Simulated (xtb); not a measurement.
# GFN0-xTB run of [SiP2NH8]+ (SMILES [NH3+][SiH](P)P)

Aim: the vertical singlet–triplet gap of [SiP2NH8]+ at GFN0-xTB, from 2 runs. 

The calculation is run with xtb 6.7.1.

3 further runs of the same task are left out: 3 set aside as unsound or not needed.

**1. The system as given**

[SiP2NH8]+: 12 atoms, total charge +1, spin state singlet. SMILES: `[NH3+][SiH](P)P`. Geometry: relaxed at GFN2-xTB. This is one conformer, not always the lowest.

Bond lengths: N1–Si2 2.023 Å, Si2–P3 2.248 Å, Si2–P4 2.247 Å, N1–H5 1.019 Å, N1–H6 1.020 Å, N1–H7 1.020 Å, Si2–H8 1.465 Å, P3–H9 1.396 Å, P3–H10 1.395 Å, P4–H11 1.390 Å, P4–H12 1.390 Å. Some angles: N1–Si2–P3 108.4°, N1–Si2–P4 95.3°, P3–Si2–P4 123.9°, N1–Si2–H8 93.0°, P3–Si2–H8 110.4°, P4–Si2–H8 118.5°, Si2–N1–H5 112.0°, Si2–N1–H6 111.5°, Si2–N1–H7 110.8°, Si2–P3–H9 95.3°.

**2. Energy and gradient at GFN0-xTB**

Input file struc.tmol:

```
$coord
     -1.579149636044      2.449614180830     -0.604674565358  n
     -0.168317905920     -0.721573023427      0.997945469154  si
      3.837391252233      0.046997488719      2.182784852033  p
     -1.237449358189     -3.290353333676     -2.210261469885  p
     -1.479617761059      3.964645409465      0.580788427142  h
     -0.639010889042      2.902298073984     -2.224831258306  h
     -3.433292217743      2.209978010966     -1.076709254028  h
     -1.867521842661     -0.550836268067      3.177026457982  h
      3.581333362346      2.671449130600      2.216648744186  h
      4.810127774884      0.034185145594     -0.266583664401  h
     -2.715555338348     -4.897905553373     -0.751770846899  h
      0.891043662284     -4.818499261616     -2.020343994360  h
$end
```

Started as:

```sh
$ xtb -c 1 --gfn 0 --grad -- struc.tmol > run.log 2> xtb.err
```

What it wrote:

```text
* xtb version 6.7.1
[...]
          :  # basis functions                  50          :
[...]
          :  # electrons                        26          :
[...]
 Zeroth order Hamiltonian       ...        0 min,  0.000 sec (  9.647%)
[...]
         ::                     SUMMARY                     ::
         :::::::::::::::::::::::::::::::::::::::::::::::::::::
         :: total energy             -12.326879943546 Eh    ::
         :: gradient norm              0.027049262849 Eh/a0 ::
         :: HOMO-LUMO gap              3.269855045660 eV    ::
         ::.................................................::
         :: H0 energy                -13.693582972097 Eh    ::
         :: repulsion energy           0.138822414888 Eh    ::
         :: electrostat energy         1.231045409866 Eh    ::
         :: -> Gsolv                   0.000000000000 Eh    ::
         ::    -> Gsasa                0.000000000000 Eh    ::
         ::    -> Gshift               0.000000000000 Eh    ::
         :: dispersion energy         -0.003164796203 Eh    ::
         :: short-range corr.          0.000000000000 Eh    ::
         :: add. restraining           0.000000000000 Eh    ::
         :: total charge               1.000000000000 e     ::
         :::::::::::::::::::::::::::::::::::::::::::::::::::::
[...]
        13        2.0000           -0.3919504             -10.6655 (HOMO)
        14                         -0.2717854              -7.3957 (LUMO)
[...]
     #   Z          covCN         q      C6AA      α(0)
     1   7 n        3.337    -1.416    77.911    13.217
     2  14 si       3.530     0.523   138.547    21.915
     3  15 p        2.881     0.083   160.298    22.694
     4  15 p        2.882     0.090   159.968    22.670
     5   1 h        0.860     0.462     0.381     0.967
     6   1 h        0.860     0.451     0.397     0.987
     7   1 h        0.860     0.462     0.381     0.967
     8   1 h        0.918     0.017     2.774     2.605
     9   1 h        0.977     0.093     1.844     2.122
    10   1 h        0.977     0.077     2.007     2.214
    11   1 h        0.977     0.085     1.920     2.165
    12   1 h        0.977     0.073     2.051     2.238
[...]
     #   Z sym  total        # sym  WBO       # sym  WBO       # sym  WBO
 ---------------------------------------------------------------------------
     1   7 n    3.537 --     5 h    0.962     7 h    0.961     6 h    0.960
                             2 si   0.599
     2  14 si   3.799 --     4 p    1.086     3 p    1.081     8 h    0.869
                             1 n    0.599
     3  15 p    3.092 --     2 si   1.081     9 h    0.957    10 h    0.955
     4  15 p    3.095 --     2 si   1.086    12 h    0.957    11 h    0.955
     5   1 h    0.973 --     1 n    0.962
     6   1 h    0.974 --     1 n    0.960
     7   1 h    0.970 --     1 n    0.961
     8   1 h    0.936 --     2 si   0.869
     9   1 h    0.983 --     3 p    0.957
    10   1 h    0.983 --     3 p    0.955
    11   1 h    0.983 --     4 p    0.955
[...]
          | TOTAL ENERGY              -12.326879943546 Eh   |
          | GRADIENT NORM               0.027049262849 Eh/α |
          | HOMO-LUMO GAP               3.269855045660 eV   |
           -------------------------------------------------
[...]
```

Standard error:

```text
normal termination of xtb
```

Wall time 0.043 s (1 thread of Intel Xeon Platinum 8488C (Sapphire Rapids), shared host).

**3. The triplet at the same level**

Input file struc.xyz:

```xyz
12
start
N     -0.83565     1.29628    -0.31998
Si    -0.08907    -0.38184     0.52809
P      2.03066     0.02487     1.15508
P     -0.65483    -1.74118    -1.16962
H     -0.78298     2.09800     0.30734
H     -0.33815     1.53583    -1.17733
H     -1.81682     1.16947    -0.56977
H     -0.98825    -0.29149     1.68121
H      1.89516     1.41367     1.17300
H      2.54541     0.01809    -0.14107
H     -1.43701    -2.59186    -0.39782
H      0.47152    -2.54984    -1.06912
```

Started as:

```sh
$ xtb struc.xyz --gfn 0 --grad --json --chrg 1 --uhf 2 > xtb.out 2> xtb.err
```

What it wrote, cut to the lines that bear on the results:

```text
* xtb version 6.7.1
[...]
          :  # basis functions                  50          :
[...]
          :  # electrons                        26          :
[...]
 Zeroth order Hamiltonian       ...        0 min,  0.000 sec (  9.820%)
[...]
         ::                     SUMMARY                     ::
         :::::::::::::::::::::::::::::::::::::::::::::::::::::
         :: total energy             -12.206715097003 Eh    ::
         :: gradient norm              0.051582852909 Eh/a0 ::
         :: HOMO-LUMO gap              0.508615161481 eV    ::
         ::.................................................::
         :: H0 energy                -13.573418125558 Eh    ::
         :: repulsion energy           0.138822414892 Eh    ::
         :: electrostat energy         1.231045409866 Eh    ::
         :: -> Gsolv                   0.000000000000 Eh    ::
         ::    -> Gsasa                0.000000000000 Eh    ::
         ::    -> Gshift               0.000000000000 Eh    ::
         :: dispersion energy         -0.003164796203 Eh    ::
         :: short-range corr.          0.000000000000 Eh    ::
         :: add. restraining           0.000000000000 Eh    ::
         :: total charge               1.000000000000 e     ::
         :::::::::::::::::::::::::::::::::::::::::::::::::::::
[...]
        14        0.9999           -0.2717854              -7.3957 (HOMO)
        15        0.0001           -0.2530942              -6.8870 (LUMO)
[...]
          | TOTAL ENERGY              -12.206715097003 Eh   |
          | GRADIENT NORM               0.051582852909 Eh/α |
          | HOMO-LUMO GAP               0.508615161481 eV   |
           -------------------------------------------------
[...]
```

Standard error:

```text
normal termination of xtb
```

Wall time 0.043 s (1 thread of Intel Xeon Platinum 8488C (Sapphire Rapids), shared host).

**4. Summary of results**

At GFN0-xTB:

| quantity | value |
| --- | --- |
| singlet: total energy | -12.32688 Eh |
| singlet: HOMO energy | -10.67 eV |
| singlet: LUMO energy | -7.40 eV |
| singlet: HOMO–LUMO gap | 3.27 eV |
| singlet: dispersion energy | -8.31 kJ/mol |
| singlet: largest force on an atom | 0.720 eV/Å |
| singlet: mean polarisability (D4 model) | 94.8 bohr³ |
| triplet: total energy | -12.20672 Eh |
| triplet: HOMO energy (partly filled) | -7.40 eV |
| triplet: LUMO energy | -6.89 eV |
| triplet: dispersion energy | -8.31 kJ/mol |
| triplet: largest force on an atom | 2.047 eV/Å |
| triplet: mean polarisability (D4 model) | 94.8 bohr³ |
| vertical energy of the triplet above the singlet | 3.270 eV |

In words: The method runs without spin polarisation, so open shells lack the exchange term that lowers high spin: such gaps come out too high and can have the wrong sign. The largest force (singlet) is 0.72 eV/Å: the shape isn't a stationary point for this species at this level. At this shape the triplet lies 3.27 eV (75 kcal/mol) above the singlet.
